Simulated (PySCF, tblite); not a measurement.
**C₇H₉BBrF: geometry, infrared bands and NMR shifts**

Aim: predict the infrared bands and NMR shifts of C₇H₉BBrF (`FBC#C[C@H](Br)C1CCC1`).

The runs use tblite 0.8.0 and PySCF 2.14.0, with density-fitted response routines of our own; the level of theory stands in each step. All values are computed, except where a source is named. Atoms are numbered from 0 throughout.

### 1 The molecule as given

19 atoms, charge 0, multiplicity 1; geometry from: force field or distance geometry start.

Bonds of the start (Å): F0–B1 1.44, B1–C2 1.52, C2–C3 1.21, C3–C4 1.47, C4–Br5 1.94, C4–C6 1.55, C6–C7 1.52, C7–C8 1.51, C8–C9 1.51, C9–C6 1.53, B1–H10 1.19, C4–H11 1.11, C6–H12 1.10, C7–H13 1.12, C7–H14 1.11, C8–H15 1.11, C8–H16 1.11, C9–H17 1.11, C9–H18 1.12.

### 2 Relaxing the molecule with GFN2-xTB

Job settings and geometry (Å):

```
{"job": {"kind": "relax", "xc": "GFN2-xTB", "basis": "xTB"}, "charge": 0, "multiplicity": 1}
F      4.104400     2.323300     0.739400
B      4.054500     0.887000     0.741100
C      2.732900     0.145900     0.586000
C      1.671900    -0.418000     0.441200
C      0.389900    -1.123700     0.296100
Br     0.714100    -2.806600    -0.618500
C     -0.583900    -0.257600    -0.537300
C     -2.009000    -0.795700    -0.553800
C     -2.496800     0.448200     0.159500
C     -1.083200     0.989600     0.199100
H      5.062900     0.265500     0.806600
H     -0.030800    -1.340900     1.297400
H     -0.212100    -0.029500    -1.545800
H     -2.415200    -0.881000    -1.593500
H     -2.171600    -1.710000     0.053100
H     -3.179900     1.070800    -0.460300
H     -2.900100     0.237100     1.176400
H     -0.697400     1.090600     1.234000
H     -0.960300     1.914100    -0.412000
```

Run with:

```sh
OMP_NUM_THREADS=1 python probes_run.py task.json out
```

The driver reads the jobs from task.json and runs them one after another.

Standard output:

```text
step      E/eV     max force
  0    -805.17408    3.224
  1    -805.45027    1.768
  2    -805.45240    4.165
  3    -805.58486    1.063
  4    -805.61350    0.421
  5    -805.63740    0.270
  6    -805.64551    0.243
  7    -805.65335    0.188
  8    -805.65560    0.091
  9    -805.65649    0.063
 10    -805.65698    0.058
 11    -805.65737    0.051
 12    -805.65761    0.039
 13    -805.65777    0.029
 14    -805.65791    0.034
 15    -805.65804    0.026
 16    -805.65815    0.023
 17    -805.65825    0.020
 18    -805.65832    0.021
 19    -805.65837    0.019
 20    -805.65841    0.014
 21    -805.65844    0.014
 22    -805.65847    0.014
 23    -805.65850    0.017
 24    -805.65853    0.011
 25    -805.65856    0.014
 26    -805.65859    0.012
 27    -805.65862    0.018
 28    -805.65865    0.017
 29    -805.65868    0.014
 30    -805.65871    0.014
 31    -805.65876    0.017
 32    -805.65881    0.024
 33    -805.65886    0.019
 34    -805.65889    0.013
 35    -805.65892    0.012
 36    -805.65894    0.013
 37    -805.65897    0.016
 38    -805.65900    0.013
 39    -805.65903    0.012
 40    -805.65907    0.013
 41    -805.65910    0.015
 42    -805.65914    0.016
 43    -805.65918    0.017
 44    -805.65924    0.022
 45    -805.65932    0.027
 46    -805.65946    0.033
 47    -805.65960    0.036
 48    -805.65973    0.027
 49    -805.65982    0.025
 50    -805.65991    0.025
 51    -805.66000    0.026
 52    -805.66008    0.028
 53    -805.66017    0.023
 54    -805.66026    0.026
 55    -805.66040    0.032
 56    -805.66052    0.028
 57    -805.66063    0.024
 58    -805.66069    0.025
 59    -805.66074    0.022
 60    -805.66080    0.017
 61    -805.66091    0.020
 62    -805.66095    0.020
 63    -805.66106    0.021
 64    -805.66114    0.018
 65    -805.66119    0.014
 66    -805.66121    0.018
 67    -805.66123    0.010
 68    -805.66125    0.009
```

Relaxation path: (not every step is listed)

| step | energy from step 0 (eV) | largest force (eV/Å) |
| --- | --- | --- |
| 0 | 0.0000 | 3.2238 |
| 1 | -0.2762 | 1.7677 |
| 2 | -0.2783 | 4.1647 |
| 3 | -0.4108 | 1.0628 |
| 4 | -0.4394 | 0.4212 |
| 5 | -0.4633 | 0.2701 |
| 6 | -0.4714 | 0.2425 |
| 7 | -0.4793 | 0.1877 |
| 8 | -0.4815 | 0.0915 |
| 13 | -0.4837 | 0.0291 |
| 18 | -0.4842 | 0.0210 |
| 23 | -0.4844 | 0.0167 |
| 28 | -0.4846 | 0.0170 |
| 33 | -0.4848 | 0.0194 |
| 38 | -0.4849 | 0.0132 |
| 43 | -0.4851 | 0.0172 |
| 48 | -0.4856 | 0.0273 |
| 53 | -0.4861 | 0.0227 |
| 58 | -0.4866 | 0.0251 |
| 63 | -0.4870 | 0.0210 |
| 64 | -0.4871 | 0.0178 |
| 65 | -0.4871 | 0.0136 |
| 66 | -0.4871 | 0.0177 |
| 67 | -0.4872 | 0.0103 |
| 68 | -0.4872 | 0.0093 |

Distances of close pairs at the start and the end, largest changes first:

| bond | before (Å) | after (Å) | change (Å) |
| --- | --- | --- | --- |
| F0–B1 | 1.437 | 1.316 | -0.121 |
| C4–Br5 | 1.943 | 2.002 | +0.060 |
| C3–C4 | 1.471 | 1.435 | -0.036 |
| C7–H13 | 1.119 | 1.087 | -0.032 |
| C9–H18 | 1.115 | 1.087 | -0.028 |
| C4–C6 | 1.547 | 1.519 | -0.028 |
| C8–H16 | 1.114 | 1.088 | -0.026 |
| C8–H15 | 1.113 | 1.087 | -0.025 |

The next job starts from the end point, and lists it.

### 3 Infrared spectrum with GFN2-xTB

Job settings and geometry (Å):

```
{"job": {"kind": "ir", "xc": "GFN2-xTB", "basis": "xTB"}, "charge": 0, "multiplicity": 1}
F      4.135417     2.127624     1.033943
B      4.087280     0.856277     0.695872
C      2.745269     0.179414     0.554931
C      1.668425    -0.362743     0.463910
C      0.409144    -1.033853     0.316390
Br     0.713296    -2.816429    -0.543088
C     -0.582494    -0.238808    -0.515777
C     -2.007779    -0.817678    -0.560601
C     -2.544068     0.443747     0.135844
C     -1.119960     1.019908     0.194060
H      5.104215     0.296964     0.518662
H     -0.007206    -1.278356     1.297872
H     -0.152514    -0.041663    -1.499717
H     -2.389881    -0.981829    -1.565307
H     -2.132683    -1.737281     0.008521
H     -3.235743     1.026255    -0.467996
H     -2.997166     0.263219     1.108347
H     -0.727686     1.164289     1.199399
H     -0.975670     1.940193    -0.366504
```

Standard output:

```text
mode    cm-1     km/mol
  1     -26.9      0.25
  2      30.5      2.37
  3      40.7      0.42
  4      68.0      0.74
  5      98.9      1.22
  6     133.1      0.32
  7     140.9      0.38
  8     237.6      2.32
  9     274.3      2.40
 10     333.2      1.05
 11     382.2      4.93
 12     428.7      6.93
 13     502.6     12.18
 14     632.6      0.85
 15     715.1    104.87
 16     751.7      7.14
 17     777.2     11.59
 18     784.0      8.96
 19     817.7      3.12
 20     906.0      2.82
 21    1002.3      0.37
 22    1022.6     14.42
 23    1027.2     18.76
 24    1045.6      1.09
 25    1080.3      1.73
 26    1086.9      2.05
 27    1117.5      5.10
 28    1141.9     69.75
 29    1163.9      0.64
 30    1186.8      0.01
 31    1190.1      4.07
 32    1222.4     10.63
 33    1233.0      0.32
 34    1250.8      1.91
 35    1261.0      1.83
 36    1262.7      6.94
 37    1296.4    457.54
 38    1326.5     34.07
 39    1473.0      0.15
 40    1475.7      0.95
 41    1494.1      1.30
 42    2293.4    143.03
 43    2615.1    115.74
 44    2927.6      2.59
 45    2971.1     22.85
 46    2999.4      6.15
 47    3006.5     11.66
 48    3018.8     37.77
 49    3023.7     42.15
 50    3027.2     44.54
 51    3032.2     45.99
```

Which atoms move in the most intense modes:

| cm⁻¹ | km/mol | atoms |
| --- | --- | --- |
| 715 | 104.9 | H10 53 %, B1 38 % |
| 1142 | 69.8 | H11 54 % |
| 1296 | 457.5 | B1 53 %, F0 13 % |
| 2293 | 143.0 | C3 51 %, C2 48 % |
| 2615 | 115.7 | H10 92 % |
| 3024 | 42.1 | H16 41 %, H15 35 % |
| 3027 | 44.5 | H13 43 %, H18 41 % |
| 3032 | 46.0 | H15 36 %, H18 29 %, H13 27 % |

### 4 Nuclear shieldings: PBE0/pcSseg-1

Same as in step 3 but for these lines:

```diff
@@ -1,2 +1,2 @@
-{"job": {"kind": "ir", "xc": "GFN2-xTB", "basis": "xTB"}, "charge": 0, "multiplicity": 1}
+{"job": {"kind": "nmr", "xc": "PBE0", "basis": "pcSseg-1"}, "charge": 0, "multiplicity": 1}
 F      4.135417     2.127624     1.033943
```

Method: GIAO PBE0/pcSseg-1 NMR shielding, non-relativistic, gas phase.

Standard output:

```text
coarse grid: 76320 points
cycle   1  E = -2969.8229935758  dE =  1.005e-01  |g| = 8.888e-01  |ddm| = 4.650e+00
cycle   2  E = -2969.7518062120  dE =  7.119e-02  |g| = 9.240e-01  |ddm| = 1.283e+00
cycle   3  E = -2969.8794831297  dE = -1.277e-01  |g| = 3.351e-01  |ddm| = 9.310e-01
cycle   4  E = -2969.8995015019  dE = -2.002e-02  |g| = 1.481e-01  |ddm| = 3.631e-01
cycle   5  E = -2969.9046753137  dE = -5.174e-03  |g| = 2.973e-02  |ddm| = 1.252e-01
cycle   6  E = -2969.9048203563  dE = -1.450e-04  |g| = 7.304e-03  |ddm| = 2.559e-02
cycle   7  E = -2969.9048321300  dE = -1.177e-05  |g| = 1.377e-03  |ddm| = 9.233e-03
cycle   8  E = -2969.9048325492  dE = -4.191e-07  |g| = 4.839e-04  |ddm| = 2.255e-03
final grid: 162696 points
cycle   9  E = -2969.9048377984  dE = -2.827e-08  |g| = 6.303e-04  |ddm| = 3.463e-03
cycle  10  E = -2969.9048376921  dE =  1.063e-07  |g| = 9.086e-04  |ddm| = 1.519e-03
cycle  11  E = -2969.9048378887  dE = -1.967e-07  |g| = 2.046e-04  |ddm| = 8.963e-04
cycle  12  E = -2969.9048378991  dE = -1.038e-08  |g| = 1.863e-05  |ddm| = 1.686e-04
cycle  13  E = -2969.9048378992  dE = -8.231e-11  |g| = 6.175e-06  |ddm| = 2.730e-05
converged SCF energy = -2969.9048378992

GIAO shielding tensors (ppm)
atom      isotropic    diamagn.    paramagn.     s11        s22        s33       span
  0 F      182.180     469.577    -287.397    -35.638     83.828    498.352    533.990
  1 B       61.379     194.283    -132.903     21.000     67.017     96.121     75.122
  2 C       85.686     258.641    -172.955      8.532     12.617    235.908    227.376
  3 C       67.330     263.722    -196.392    -23.260    -12.431    237.682    260.943
  4 C      127.729     240.798    -113.069     92.878    135.497    154.812     61.934
  5 Br    1942.410    3123.099   -1180.689   1297.610   1526.220   3003.401   1705.791
  6 C      143.909     246.111    -102.202    126.414    146.033    159.278     32.864
  7 C      159.740     249.604     -89.864    143.712    151.410    184.096     40.384
  8 C      172.634     251.849     -79.215    164.779    167.563    185.560     20.780
  9 C      161.050     246.764     -85.714    146.887    152.134    184.129     37.242
 10 H       26.780      28.081      -1.301     24.556     25.783     30.000      5.444
 11 H       27.187      28.460      -1.273     23.657     25.676     32.226      8.569
 12 H       28.990      31.421      -2.431     25.481     30.258     31.230      5.748
 13 H       29.267      29.677      -0.410     25.176     27.928     34.699      9.523
 14 H       29.730      29.921      -0.192     25.120     30.939     33.130      8.010
 15 H       29.736      29.110       0.626     26.321     26.569     36.317      9.996
 16 H       29.768      29.379       0.388     26.134     26.893     36.275     10.141
 17 H       29.938      31.024      -1.086     26.024     29.458     34.332      8.308
 18 H       29.288      30.665      -1.377     25.366     27.499     35.000      9.633
```

Run time: 76 s. Hardware: 1 thread of Intel Xeon Platinum 8259CL at 2.50GHz, shared host; peak memory 1 GiB.

Shifts follow as δ = σ(reference) − σ, with reference shieldings (ppm) from runs at the same level and on the same kind of geometry: 1H TMS 31.72, 13C TMS 186.9, 19F CFCl3 170.9, 11B BF3·OEt2 100.1, 79Br HBr 2622. The references are single molecules in the gas phase, so shifts against H2O, NH3, PH3, H3PO4 or CFCl3 are not on the usual liquid scales and can be off by tens of ppm.

| atoms | environment | σ (ppm) | δ (ppm) | δ scaled to CDCl3 |
| --- | --- | --- | --- | --- |
| C3 | alkyne carbon | 67.3 | 119.6 | 114.8 |
| C2 | alkyne carbon | 85.7 | 101.2 | 96.9 |
| C4 | propargylic sp3 CH bonded to Br | 127.7 | 59.2 | 41.0 |
| C6 | sp3 CH in a ring | 143.9 | 43.0 | 40.1 |
| C7 | sp3 CH2 in a ring | 159.7 | 27.2 | 24.6 |
| C9 | sp3 CH2 in a ring | 161.1 | 25.9 | 23.3 |
| C8 | sp3 CH2 in a ring | 172.6 | 14.3 | 12.0 |
| H10 | hydrogen on a boron bonded to C, F | 26.78 | 4.94 | – |
| H11 | hydrogen on a propargylic sp3 CH bonded to Br | 27.19 | 4.53 | 4.38 |
| H12 | hydrogen on an sp3 CH in a ring | 28.99 | 2.73 | 2.68 |
| H13 | hydrogen on an sp3 CH2 in a ring | 29.27 | 2.45 | 2.41 |
| H18 | hydrogen on an sp3 CH2 in a ring | 29.29 | 2.43 | 2.39 |
| H14 | hydrogen on an sp3 CH2 in a ring | 29.73 | 1.99 | 1.98 |
| H15 | hydrogen on an sp3 CH2 in a ring | 29.74 | 1.98 | 1.97 |
| H16 | hydrogen on an sp3 CH2 in a ring | 29.77 | 1.95 | 1.94 |
| H17 | hydrogen on an sp3 CH2 in a ring | 29.94 | 1.78 | 1.78 |
| F0 | fluorine bonded to B | 182.2 | -11.2 | – |
| B1 | boron bonded to C, F, H | 61.4 | 38.7 | – |
| Br5 | bromine bonded to C | 1942 | 680 | – |

The scaled column applies a straight-line fit of computed shieldings to shifts measured in CDCl3, with any fitted terms for Cl, Br or S neighbours, and one for carbons that bear F (root-mean-square error 0.16 ppm for H, 1.9 ppm for C).

Charges from the same density, by scheme (e):

| atoms | Mulliken | IAO | Hirshfeld | ESP fit |
| --- | --- | --- | --- | --- |
| F0 | -0.28 | -0.29 | -0.12 | -0.30 |
| B1 | 0.45 | 0.39 | 0.24 | 0.73 |
| C2 | -0.29 | -0.19 | -0.12 | -0.56 |
| C3 | 0.29 | 0.03 | -0.01 | 0.48 |
| C4 | -0.32 | -0.14 | 0.01 | -1.02 |
| Br5 | -0.10 | -0.08 | -0.04 | -0.01 |
| C6 | -0.28 | -0.10 | -0.03 | 0.48 |
| C7 | -0.12 | -0.27 | -0.07 | -0.27 |
| C8 | -0.22 | -0.27 | -0.07 | 0.09 |
| C9 | -0.14 | -0.27 | -0.07 | -0.32 |

Mayer bond orders: F0–B1 1.16, B1–C2 1.10, C2–C3 2.42, C3–C4 0.93, C4–Br5 1.06, C4–C6 0.93, C6–C7 1.01, C7–C8 1.05, C8–C9 1.05, C9–C6 0.99.

Ring of atoms C6, C7, C8, C9: NICS(0) 1.1, NICS(1) 0.2, NICS(1)zz 4.7 ppm (means of both faces).

### 5 Results

| quantity | value |
| --- | --- |
| strongest single infrared mode (GFN2-xTB) | 1296 cm⁻¹, 458 km/mol |
| zero-point energy (GFN2-xTB) | 89.1 kcal/mol |
| 13C shifts against TMS (PBE0/pcSseg-1) | 119.6, 101.2, 59.2, 43.0, 27.2, 25.9, 14.3 ppm |
| 1H shifts against TMS (PBE0/pcSseg-1) | 4.94, 4.53, 2.73, 2.45, 2.43, 1.99, 1.98, 1.95, 1.78 ppm |
| 19F shifts against CFCl3 (PBE0/pcSseg-1) | -11.2 ppm |
| 11B shifts against BF3·OEt2 (PBE0/pcSseg-1) | 38.7 ppm |
| 79Br shifts against HBr (PBE0/pcSseg-1) | 680 ppm |

What this shows: Over 68 steps the energy fell by 0.487 eV; of the close pairs, F0–B1 changed most, 1.437 to 1.316 Å. The lowest mode is imaginary (27i cm⁻¹), so the xTB geometry is not a minimum. The strongest single mode, at 1296 cm⁻¹, moves mainly B1. Unscaled tight-binding wavenumbers are off by several per cent, some by more. Its intensities can rank the bands wrongly. C4 stands next to heavy halogen, whose spin-orbit shielding this run leaves out, so the computed shift lies too far downfield, most of all for carbon beside Br or I. At PBE0/pcSseg-1: The largest span, 1706 ppm, is at Br5, where the paramagnetic term is -1181 ppm. Spin-orbit coupling is left out, which matters for shieldings and couplings at and beside the heavy atoms.
